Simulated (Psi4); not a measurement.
# wB97X/def2-TZVP (core potential) run of HgH2 (SMILES [H][Hg][H])

Aim: the vertical singlet–triplet gap of HgH2 at wB97X/def2-TZVP (core potential), from 2 runs. 

The calculation is run with Psi4 1.11.

## 1. The molecule

HgH2: 3 atoms, total charge 0, spin state singlet. As SMILES, `[H][Hg][H]`. Geometry: a GFN2-xTB relaxation, a rough one for these elements and not checked as a minimum.

Bond lengths: Hg1–H2 1.733 Å, Hg1–H3 1.736 Å. Angles: H2–Hg1–H3 180.0°.

## 2. Energy and forces at wB97X/def2-TZVP (core potential)

Input file h2hg.xyz:

```xyz
3
H2Hg
Hg     0.000190     0.000100     0.001060
H     -0.019640    -0.024220     1.733430
H      0.019450     0.024120    -1.734490
```

Input file job.py:

```python
import psi4

psi4.set_memory('1600 MB')
psi4.set_num_threads(1)
psi4.set_output_file('psi4.out', False)

with open('h2hg.xyz') as f:
    atoms = ''.join(f.readlines()[2:])
m = psi4.geometry('0 1\n' + atoms + 'symmetry c1\nno_reorient\nno_com')

psi4.set_options({
    'basis': 'def2-TZVP',
    'reference': 'rks',
    'puream': True,
    'e_convergence': 1e-09,
    'd_convergence': 1e-08,
    'scf_type': 'pk',
    'dft_radial_points': 99,
    'dft_spherical_points': 590,
})

E, wfn = psi4.gradient('WB97X', molecule=m, return_wfn=True)
psi4.oeprop(wfn, 'QUADRUPOLE', 'LOWDIN_CHARGES', 'WIBERG_LOWDIN_INDICES', title='WB97X')
print('gradient / Eh bohr^-1')
print(E.np.round(6))
print(f'energy = {wfn.energy():.10f} Eh')
```

Run with:

```
python job.py
```

psi4.out:

```text
[...]
    !!!  WARNING: ECP capability is in beta. Please check occupations closely.  !!!
[...]
  Running in c1 symmetry.
[...]
  Nuclear repulsion =   12.357984899491246
[...]
  Multiplicity = 1
[...]
  Nalpha       = 11
  Nbeta        = 11
[...]
    Number of basis functions: 55
[...]
   @RKS iter   1:  -154.65968907180093   -8.26971e-01   2.72577e-03 DIIS/ADIIS
[...]
   @RKS iter   9:  -154.68312724621768   -1.95541e-11   8.70614e-09 DIIS
[...]
    Orbital Energies [Eh]
    ---------------------
    Doubly Occupied:
       1A     -4.600910     2A     -2.740640     3A     -2.738939
       4A     -2.738939     5A     -0.622611     6A     -0.570567
       7A     -0.570567     8A     -0.568914     9A     -0.568914
      10A     -0.453188    11A     -0.378255
[...]
  @RKS Final Energy:  -154.68312724621768
   => Energetics <=
    Nuclear Repulsion Energy =             12.3579848994912460
    One-Electron Energy =                -295.0044289330861602
    Two-Electron Energy =                 137.5639494950142137
    DFT Exchange-Correlation Energy =      -9.6006327076369971
    Empirical Dispersion Energy =           0.0000000000000000
    VV10 Nonlocal Energy =                  0.0000000000000000
    Total Energy =                       -154.6831272462176798
[...]
  -Total Gradient:
     Atom            X                  Y                   Z
    ------   -----------------  -----------------  -----------------
       1        0.000022165586     0.000008050704     0.000603609630
       2       -0.000261110205    -0.000312907452     0.021839323834
       3        0.000237960496     0.000304306637    -0.022444154643
[...]
 Multipole Moments:
 ------------------------------------------------------------------------------------
     Multipole            Electronic (a.u.)      Nuclear  (a.u.)        Total (a.u.)
 ------------------------------------------------------------------------------------
 L = 1.  Multiply by 2.5417464519 to convert [e a0] to [Debye]
 Dipole X            :         -0.0066739            0.0068219            0.0001480
 Dipole Y            :         -0.0035295            0.0035905            0.0000609
 Dipole Z            :         -0.0349796            0.0380591            0.0030795
 Magnitude           :                                                    0.0030837
 L = 2.  Multiply by 1.3450342976 to convert [e a0^2] to [Debye ang]
 Quadrupole XX       :        -18.6322131            0.0027310          -18.6294822
 Quadrupole XY       :         -0.0040126            0.0033754           -0.0006373
[...]
```

Standard output:

```text
gradient / Eh bohr^-1
[[ 2.2000e-05  8.0000e-06  6.0400e-04]
 [-2.6100e-04 -3.1300e-04  2.1839e-02]
 [ 2.3800e-04  3.0400e-04 -2.2444e-02]]
energy = -154.6831272462 Eh
```

Wall time 9 s (1 thread of Intel Xeon Platinum 8488C (Sapphire Rapids), shared host); peak memory 0.48 GiB.

## 3. The triplet at the same level

Input file calc.in:

```
memory 1600 mb

molecule m {
  0 3
  Hg     0.00035905     0.00018897     0.00200311
  H     -0.03711422    -0.04576917     3.27570796
  H      0.03675517     0.04558019    -3.27771107
  units bohr
  symmetry c1
}

set basis def2-TZVP
set reference uks
set puream true
set e_convergence 1e-09
set d_convergence 1e-08
set scf_type pk
set dft_radial_points 99
set dft_spherical_points 590
set maxiter 200

e_tot = gradient('wb97x')
```

Run with:

```
psi4 -n 1 calc.in calc.out
```

calc.out:

```text
[...]
    !!!  WARNING: ECP capability is in beta. Please check occupations closely.  !!!
[...]
  Running in c1 symmetry.
[...]
  Nuclear repulsion =   12.357984890175651
[...]
  Multiplicity = 3
[...]
  Nalpha       = 12
  Nbeta        = 10
[...]
    Number of basis functions: 55
[...]
   @UKS iter   1:  -154.43693281001254   -6.09318e-01   2.09063e-03 ADIIS/DIIS
[...]
   @UKS iter  18:  -154.45431979414860   -2.95586e-12   8.42884e-09 DIIS
[...]
   @S^2 Observed:                2.026664569E+00
[...]
    Orbital Energies [Eh]
    ---------------------
    Alpha Occupied:
       1A     -4.629572     2A     -2.780876     3A     -2.766095
       4A     -2.757812     5A     -0.706757     6A     -0.610290
       7A     -0.603334     8A     -0.586987     9A     -0.586892
      10A     -0.511969    11A     -0.504561    12A     -0.159898
    Alpha Virtual:
      13A      0.016143    14A      0.018328    15A      0.096507
      16A      0.181934    17A      0.188947    18A      0.190957
      19A      0.280021    20A      0.355138    21A      0.358404
      22A      0.364542    23A      0.401269    24A      0.402271
      25A      0.430479    26A      0.693445    27A      1.040635
[...]
  @UKS Final Energy:  -154.45431979414860
   => Energetics <=
    Nuclear Repulsion Energy =             12.3579848901756506
    One-Electron Energy =                -294.0749888820739670
    Two-Electron Energy =                 136.7946711899708987
    DFT Exchange-Correlation Energy =      -9.5319869922212064
    Empirical Dispersion Energy =           0.0000000000000000
    VV10 Nonlocal Energy =                  0.0000000000000000
    Total Energy =                       -154.4543197941486028
[...]
 Multipole Moments:
 ------------------------------------------------------------------------------------
     Multipole            Electronic (a.u.)      Nuclear  (a.u.)        Total (a.u.)
 ------------------------------------------------------------------------------------
 L = 1.  Multiply by 2.5417464519 to convert [e a0] to [Debye]
 Dipole X            :         -0.0045677            0.0010844           -0.0034833
 Dipole Y            :         -0.0014146           -0.0053563           -0.0067709
 Dipole Z            :          0.0009711            0.0000000            0.0009711
 Magnitude           :                                                    0.0076760
[...]
  -Total Gradient:
     Atom            X                  Y                   Z
    ------   -----------------  -----------------  -----------------
       1       -0.000198584395     0.000133907079     0.000059822647
       2        0.000228771886     0.007263240282    -0.000031781405
       3       -0.000015473323    -0.007363085768    -0.000031723252
[...]
```

Wall time 14 s (1 thread of Intel Xeon Platinum 8488C (Sapphire Rapids), shared host); peak memory 0.48 GiB.

## 4. Summary of results

Level: wB97X/def2-TZVP (core potential).

```
                                        quantity          value
                           singlet: total energy  -154.68313 Eh
                          singlet: dipole moment         0.01 D
                            singlet: HOMO energy      -10.29 eV
                            singlet: LUMO energy        0.83 eV
                          singlet: HOMO–LUMO gap       11.13 eV
               singlet: largest force on an atom     1.154 eV/Å
                           triplet: total energy  -154.45432 Eh
                          triplet: dipole moment         0.02 D
     triplet: HOMO energy (highest over α and β)       -4.35 eV
                                   triplet: ⟨S²⟩          2.027
               triplet: largest force on an atom     0.379 eV/Å
vertical energy of the triplet above the singlet       6.226 eV
```

In words: At this shape the triplet lies 6.23 eV (144 kcal/mol) above the singlet. The largest force (singlet) is 1.15 eV/Å: the shape isn't a stationary point for this species at this level.
